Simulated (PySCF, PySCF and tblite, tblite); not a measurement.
# C₆H₁₅N: conformers and averaged spectra, part 2 of 2

PySCF and tblite. Atoms count from 0.

## 6. Shieldings, conformer 1: X3LYP/pcSseg-1 in benzene

What the job is given:

```
{"job": {"xc": "X3LYP", "basis": "pcSseg-1", "solvent": "benzene", "scf": {"level_shift": 0.2}, "kind": "nmr", "pop": false}, "charge": 0, "multiplicity": 1}
C      1.454017     1.343753    -0.258988
N      0.733094     0.122657    -0.644017
C      1.641684    -1.022170    -0.492728
C     -0.571263    -0.047798     0.034432
C     -0.462787    -0.189325     1.563232
C     -1.257940    -1.295152    -0.544925
C     -1.453598     1.164844    -0.303327
H      0.841992     2.220037    -0.463336
H      1.749440     1.342492     0.797586
H      2.353772     1.408625    -0.872165
H      1.948656    -1.180974     0.548512
H      2.531445    -0.824750    -1.091986
H      1.171279    -1.926344    -0.874050
H     -1.462246    -0.310312     1.982069
H     -0.010608     0.695927     2.009257
H      0.129798    -1.061795     1.836567
H     -1.200779    -1.278600    -1.633267
H     -2.308216    -1.308159    -0.251728
H     -0.799542    -2.213235    -0.179238
H     -1.139099     2.055123     0.240016
H     -1.411155     1.368231    -1.373304
H     -2.488354     0.956311    -0.029461
```

Log:

```text
final grid: 158824 points
cycle   1  E = -292.1860313028  dE =  3.948e-01  |g| = 3.626e-01  |ddm| = 3.800e+00
cycle   2  E = -292.2087572583  dE = -2.273e-02  |g| = 2.481e-01  |ddm| = 5.343e-01
cycle   3  E = -292.2215706707  dE = -1.281e-02  |g| = 3.601e-02  |ddm| = 1.446e-01
cycle   4  E = -292.2218004511  dE = -2.298e-04  |g| = 2.065e-02  |ddm| = 3.858e-02
cycle   5  E = -292.2218862519  dE = -8.580e-05  |g| = 2.345e-03  |ddm| = 1.483e-02
cycle   6  E = -292.2218880907  dE = -1.839e-06  |g| = 6.717e-04  |ddm| = 4.893e-03
cycle   7  E = -292.2218883172  dE = -2.265e-07  |g| = 2.584e-04  |ddm| = 1.955e-03
cycle   8  E = -292.2218883586  dE = -4.142e-08  |g| = 1.163e-04  |ddm| = 9.440e-04
cycle   9  E = -292.2218883678  dE = -9.245e-09  |g| = 4.001e-05  |ddm| = 4.229e-04
cycle  10  E = -292.2218883693  dE = -1.530e-09  |g| = 1.708e-05  |ddm| = 1.844e-04
cycle  11  E = -292.2218883696  dE = -2.967e-10  |g| = 7.002e-06  |ddm| = 8.139e-05
level shift removed, Fock matrix diagonalised once more
converged SCF energy = -292.2218883696

GIAO shielding tensors (ppm)
atom      isotropic    diamagn.    paramagn.     s11        s22        s33       span
  0 C      139.762     246.944    -107.182    118.337    120.809    180.139     61.802
  1 N      199.829     323.201    -123.372    164.745    201.302    233.440     68.695
  2 C      139.767     246.951    -107.185    118.344    120.815    180.140     61.796
  3 C      124.635     242.822    -118.187    107.504    115.566    150.836     43.332
  4 C      166.743     248.654     -81.911    147.099    167.788    185.342     38.243
  5 C      147.659     247.616     -99.957    127.271    135.681    180.025     52.754
  6 C      147.655     247.611     -99.956    127.240    135.673    180.053     52.813
  7 H       28.982      32.098      -3.116     23.623     28.496     34.828     11.205
  8 H       29.708      31.778      -2.070     25.294     28.588     35.242      9.948
  9 H       29.612      30.758      -1.146     25.417     27.099     36.321     10.903
 10 H       29.708      31.781      -2.073     25.293     28.589     35.242      9.949
 11 H       29.613      30.760      -1.147     25.418     27.100     36.320     10.902
 12 H       28.981      32.097      -3.116     23.622     28.493     34.828     11.206
 13 H       31.158      31.730      -0.572     27.578     29.044     36.852      9.274
 14 H       30.576      32.400      -1.823     25.892     29.581     36.255     10.363
 15 H       30.574      32.399      -1.825     25.889     29.581     36.252     10.364
 16 H       30.523      31.743      -1.220     27.477     27.962     36.130      8.652
 17 H       30.741      31.631      -0.890     27.077     28.644     36.503      9.426
 18 H       30.222      32.366      -2.144     26.192     29.182     35.291      9.099
 19 H       30.221      32.365      -2.143     26.191     29.183     35.291      9.100
 20 H       30.523      31.740      -1.217     27.479     27.961     36.128      8.650
 21 H       30.741      31.629      -0.888     27.077     28.643     36.503      9.426
```

Run time: 40 s. Hardware: 1 thread of Arm Neoverse V1, shared host; peak memory 1.2 GiB.

This run: HOMO -5.77 eV, LUMO 1.21 eV; dipole 0.76 D.

## 7. Single-point energy, conformer 1: B3LYP/pcseg-1 in benzene

Changed since step 6:

```diff
@@ -1,2 +1,2 @@
-{"job": {"xc": "X3LYP", "basis": "pcSseg-1", "solvent": "benzene", "scf": {"level_shift": 0.2}, "kind": "nmr", "pop": false}, "charge": 0, "multiplicity": 1}
+{"job": {"xc": "B3LYP", "basis": "pcseg-1", "solvent": "benzene", "kind": "sp"}, "charge": 0, "multiplicity": 1}
 C      1.454017     1.343753    -0.258988
```

Log:

```text
coarse grid: 16880 points
cycle   1  E = -292.2341869077  dE =  4.154e-01  |g| = 4.879e-01  |ddm| = 4.241e+00
cycle   2  E = -292.2147999902  dE =  1.939e-02  |g| = 5.634e-01  |ddm| = 1.177e+00
cycle   3  E = -292.2999309344  dE = -8.513e-02  |g| = 5.322e-02  |ddm| = 6.591e-01
cycle   4  E = -292.3003444069  dE = -4.135e-04  |g| = 3.117e-02  |ddm| = 8.558e-02
cycle   5  E = -292.3005514080  dE = -2.070e-04  |g| = 5.348e-03  |ddm| = 3.589e-02
cycle   6  E = -292.3005568823  dE = -5.474e-06  |g| = 1.776e-03  |ddm| = 7.085e-03
final grid: 158824 points
cycle   7  E = -292.3591318163  dE = -6.005e-05  |g| = 9.164e-03  |ddm| = 3.803e-02
cycle   8  E = -292.3591195681  dE =  1.225e-05  |g| = 1.149e-02  |ddm| = 2.005e-02
cycle   9  E = -292.3591537375  dE = -3.417e-05  |g| = 7.058e-04  |ddm| = 1.180e-02
cycle  10  E = -292.3591538398  dE = -1.024e-07  |g| = 2.416e-04  |ddm| = 9.255e-04
cycle  11  E = -292.3591538533  dE = -1.345e-08  |g| = 3.949e-05  |ddm| = 2.513e-04
cycle  12  E = -292.3591538535  dE = -2.315e-10  |g| = 2.425e-05  |ddm| = 6.857e-05
converged SCF energy = -292.3591538535
```

Wall time 14 s (1 thread of Arm Neoverse V1, shared host); peak memory 0.79 GiB.

In short: HOMO -5.71 eV, LUMO 1.18 eV; dipole 0.76 D.

## 8. The ensemble: properties at X3LYP/pcSseg-1 in benzene

What the job is given:

```
{"job": {"study": "conf", "smiles": "CN(C)C(C)(C)C", "search": {"seed": 2981, "n_embed": 60, "ff_keep": 14, "window": 2.5, "nmax": 6, "temps": [100, 200, 298.15, 320, 800], "t_ref": 298.15, "order": 0.002, "w0": 50.0}, "level": {"nmr": {"xc": "X3LYP", "basis": "pcSseg-1", "solvent": "benzene", "scf": {"level_shift": 0.2}}, "sp": {"xc": "B3LYP", "basis": "pcseg-1", "solvent": "benzene"}, "alter": {"geometry": "GFN1-xTB"}, "change": "X3LYP/pcSseg-1; solvent benzene; energies B3LYP/pcseg-1; level_shift 0.2; GFN1-xTB geometries", "top": 4}, "kind": "conf"}, "charge": 0, "multiplicity": 1}
C      1.454017     1.343753    -0.258988
N      0.733094     0.122657    -0.644017
C      1.641684    -1.022170    -0.492728
C     -0.571263    -0.047798     0.034432
C     -0.462787    -0.189325     1.563232
C     -1.257940    -1.295152    -0.544925
C     -1.453598     1.164844    -0.303327
H      0.841992     2.220037    -0.463336
H      1.749440     1.342492     0.797586
H      2.353772     1.408625    -0.872165
H      1.948656    -1.180974     0.548512
H      2.531445    -0.824750    -1.091986
H      1.171279    -1.926344    -0.874050
H     -1.462246    -0.310312     1.982069
H     -0.010608     0.695927     2.009257
H      0.129798    -1.061795     1.836567
H     -1.200779    -1.278600    -1.633267
H     -2.308216    -1.308159    -0.251728
H     -0.799542    -2.213235    -0.179238
H     -1.139099     2.055123     0.240016
H     -1.411155     1.368231    -1.373304
H     -2.488354     0.956311    -0.029461
```

Log:

```text
conformer  sym    E(xTB)   E(DFT)   G(298.15 K)  weight  dipole/D
    1     Cs      0.000    0.000    0.000   1.0000    0.758

mean shielding (ppm) by class
class atoms           100 K      200 K   298.15 K      320 K      800 K
  0 C  0,2          139.764    139.764    139.764    139.764    139.764
  1 N  1            199.829    199.829    199.829    199.829    199.829
  2 C  3            124.635    124.635    124.635    124.635    124.635
  3 C  4,5,6        154.019    154.019    154.019    154.019    154.019
  4 H  7,8,9         29.434     29.434     29.434     29.434     29.434
  5 H  13,14,15      30.587     30.587     30.587     30.587     30.587
```

It took 55 s on 1 thread of Arm Neoverse V1, shared host. This counts the runs that the step sums up.

Against the first level, at 298 K (shieldings, ppm; largest changes first):

| atoms | PBE0/pcSseg-1 in chloroform | X3LYP/pcSseg-1 in benzene | change |
| --- | --- | --- | --- |
| N1 | 215.0 | 199.8 | -15.2 |
| C3 | 132.6 | 124.6 | -7.9 |
| C0, C2 | 147.1 | 139.8 | -7.3 |
| C4, C5, C6 | 159.6 | 154.0 | -5.6 |
| H7, H8, H9 and 3 more | 29.36 | 29.43 | +0.07 |
| H13, H14, H15 and 6 more | 30.59 | 30.59 | -0.00 |

Weights: from PBE0/pcSseg-1 in chloroform energies 1: 100 %; from B3LYP/pcseg-1 in benzene energies 1: 100 % (with a dispersion term where the level has one and the same thermal terms, so they don't follow from the SCF energies alone). Times: 2.6 min and 55 s.

## 9. Outcome

The summary covers parts 1 to 2.

```
                                         quantity                                                 value
                                       conformers  1; the first in weight is no. 1 (Cs), 100 % at 298 K
                          root-mean-square dipole                                                0.75 D
averaged ¹³C shifts (PBE0/pcSseg-1 in chloroform)                                  55.0, 40.5, 28.0 ppm
 averaged ¹H shifts (PBE0/pcSseg-1 in chloroform)                                        2.33, 1.11 ppm
```

**Reading.** The search found one conformer in the window, so the averages are its own values. Against 2 measured ¹³C shifts the average misses by 2.0 ppm. Vibration is missing from the shifts, so part of that gap is not the functional's. Going from PBE0/pcSseg-1 in chloroform to X3LYP/pcSseg-1 in benzene moves N1 most, by 15.2 ppm of raw shielding (the geometries differ too).
